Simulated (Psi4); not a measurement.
# B3LYP/def2-TZVPD (core potential, sweep point 4) run of AgCl (silver chloride)

What is the vertical electron affinity of AgCl (silver chloride) at B3LYP/def2-TZVPD (core potential, sweep point 4)? The job is set up through a Python script.

The calculation is run with Psi4 1.11.

4 further runs of the same task are left out: 4 set aside as unsound or not needed.

**1. Starting point**

The species is AgCl (2 atoms), meant as a singlet with charge 0. As SMILES, `[Cl][Ag]`. Geometry: relaxed at PBE0-D4/def2-TZVP.

Bond lengths: Cl1–Ag2 2.286 Å.

**2. The energy at B3LYP/def2-TZVPD (core potential, sweep point 4)**

File agcl.py:

```python
import psi4

psi4.set_memory(1600000000)
psi4.set_num_threads(1)
psi4.set_output_file('output.dat', False)

m = psi4.geometry("""
Cl     0.987600    -0.377500     0.491000
Ag    -0.958100     0.317400    -0.487000
symmetry c1
""")

options = {'puream': True, 'scf_type': 'pk', 'dft_radial_points': 50, 'dft_spherical_points': 194}
psi4.set_options(options)

E, wfn = psi4.energy('b3lyp/def2-TZVPD', return_wfn=True)
print('E =', round(E, 9))
```

Launch:

```sh
python agcl.py
```

output.dat (excerpt; [...] marks lines left out):

```text
[...]
    !!!  WARNING: ECP capability is in beta. Please check occupations closely.  !!!
[...]
  Running in c1 symmetry.
[...]
  Nuclear repulsion =   74.774855593953035
[...]
  Multiplicity = 1
[...]
  Nalpha       = 18
  Nbeta        = 18
[...]
    Number of basis functions: 86
[...]
   @RKS iter   1:  -607.19205845133092   -2.89515e-01   5.64510e-03 DIIS/ADIIS
[...]
   @RKS iter   9:  -607.30381877429534   -5.19724e-08   6.98448e-07 DIIS
[...]
    Orbital Energies [Eh]
    ---------------------
    Doubly Occupied:
       1A   -101.471613     2A     -9.402789     3A     -7.162204
       4A     -7.156907     5A     -7.156907     6A     -3.774603
       7A     -2.371283     8A     -2.366079     9A     -2.366079
      10A     -0.755428    11A     -0.400709    12A     -0.381238
      13A     -0.381238    14A     -0.367363    15A     -0.367360
      16A     -0.291208    17A     -0.272200    18A     -0.272200
[...]
  @RKS Final Energy:  -607.30381877429534
   => Energetics <=
    Nuclear Repulsion Energy =             74.7748555939530348
    One-Electron Energy =               -1046.3942061857724184
    Two-Electron Energy =                 398.6428449257281272
    DFT Exchange-Correlation Energy =     -34.3273131082041658
    Empirical Dispersion Energy =           0.0000000000000000
    VV10 Nonlocal Energy =                  0.0000000000000000
    Total Energy =                       -607.3038187742954506
[...]
 Multipole Moments:
 ------------------------------------------------------------------------------------
     Multipole            Electronic (a.u.)      Nuclear  (a.u.)        Total (a.u.)
 ------------------------------------------------------------------------------------
 L = 1.  Multiply by 2.5417464519 to convert [e a0] to [Debye]
 Dipole X            :         -0.0000004           -0.0000000           -0.0000004
 Dipole Y            :          0.0000003            0.0000000            0.0000003
 Dipole Z            :        -37.2750866           35.1047150           -2.1703716
 Magnitude           :                                                    2.1703716
[...]
```

On the terminal:

```text
E = -607.303818774
```

Run time: 3.3 s. Hardware: 1 thread of Intel Xeon 6975P-C (Granite Rapids), shared host; peak memory 0.36 GiB.

**3. The doublet anion**

File agcl.py:

```python
import psi4

psi4.set_memory(1600000000)
psi4.set_num_threads(1)
psi4.set_output_file('psi4.out', False)

m = psi4.geometry("""
-1 2
Cl     0.987600    -0.377500     0.491000
Ag    -0.958100     0.317400    -0.487000
symmetry c1
""")

options = {'basis': 'def2-TZVPD', 'reference': 'uks', 'puream': True, 'scf_type': 'pk', 'dft_radial_points': 50, 'dft_spherical_points': 194, 'maxiter': 150}
psi4.set_options(options)

E, wfn = psi4.energy("b3lyp", return_wfn=True)
print('E =', round(E, 9))
```

Launch:

```sh
python agcl.py
```

psi4.out (excerpt; [...] marks lines left out):

```text
[...]
    !!!  WARNING: ECP capability is in beta. Please check occupations closely.  !!!
[...]
  Running in c1 symmetry.
[...]
  Nuclear repulsion =   74.774855593953035
[...]
  Multiplicity = 2
[...]
  Nalpha       = 19
  Nbeta        = 18
[...]
    Number of basis functions: 86
[...]
   @UKS iter   1:  -607.24163725374956   -3.39093e-01   5.70758e-03 ADIIS/DIIS
[...]
   @UKS iter   9:  -607.36002779342527   -1.73166e-07   8.33134e-07 DIIS
[...]
   @S^2 Observed:                7.514833342E-01
[...]
    Orbital Energies [Eh]
    ---------------------
    Alpha Occupied:
       1A   -101.281281     2A     -9.213384     3A     -6.971725
       4A     -6.968234     5A     -6.968234     6A     -3.537421
       7A     -2.131751     8A     -2.128757     9A     -2.128757
      10A     -0.572714    11A     -0.188103    12A     -0.153008
      13A     -0.153008    14A     -0.131907    15A     -0.131904
      16A     -0.086806    17A     -0.084734    18A     -0.084734
      19A      0.019946
    Alpha Virtual:
      20A      0.144414    21A      0.148425    22A      0.148425
      23A      0.195580    24A      0.195580    25A      0.205261
[...]
  @UKS Final Energy:  -607.36002779342527
   => Energetics <=
    Nuclear Repulsion Energy =             74.7748555939530348
    One-Electron Energy =               -1054.0739153312417784
    Two-Electron Energy =                 406.4139389204245276
    DFT Exchange-Correlation Energy =     -34.4749069765609875
    Empirical Dispersion Energy =           0.0000000000000000
    VV10 Nonlocal Energy =                  0.0000000000000000
    Total Energy =                       -607.3600277934251608
[...]
 Multipole Moments:
 ------------------------------------------------------------------------------------
     Multipole            Electronic (a.u.)      Nuclear  (a.u.)        Total (a.u.)
 ------------------------------------------------------------------------------------
 L = 1.  Multiply by 2.5417464519 to convert [e a0] to [Debye]
 Dipole X            :          0.0000024           -0.0000000            0.0000024
 Dipole Y            :         -0.0000016            0.0000000           -0.0000016
 Dipole Z            :        -35.7961918           35.1047150           -0.6914768
 Magnitude           :                                                    0.6914768
[...]
```

On the terminal:

```text
E = -607.360027793
```

Wall time 3.9 s (1 thread of Intel Xeon 6975P-C (Granite Rapids), shared host); peak memory 0.36 GiB.

**4. What came out**

At B3LYP/def2-TZVPD (core potential, sweep point 4):

| quantity | value |
| --- | --- |
| singlet AgCl: total energy | -607.30382 Eh |
| singlet AgCl: dipole moment | 5.52 D |
| singlet AgCl: HOMO energy | -7.41 eV |
| singlet AgCl: LUMO energy | -3.63 eV |
| singlet AgCl: HOMO–LUMO gap | 3.78 eV |
| doublet anion: total energy | -607.36003 Eh |
| doublet anion: HOMO energy (highest over α and β) | 0.54 eV |
| doublet anion: LUMO energy (lowest over α and β) | 2.33 eV |
| doublet anion: ⟨S²⟩ | 0.751 |
| vertical electron affinity (to the doublet anion) | 1.530 eV |

In words: At fixed nuclei the extra electron is bound by 1.53 eV (148 kJ/mol). The HOMO (doublet anion) lies at positive energy, 0.54 eV; only total energies tell whether the electron is bound.
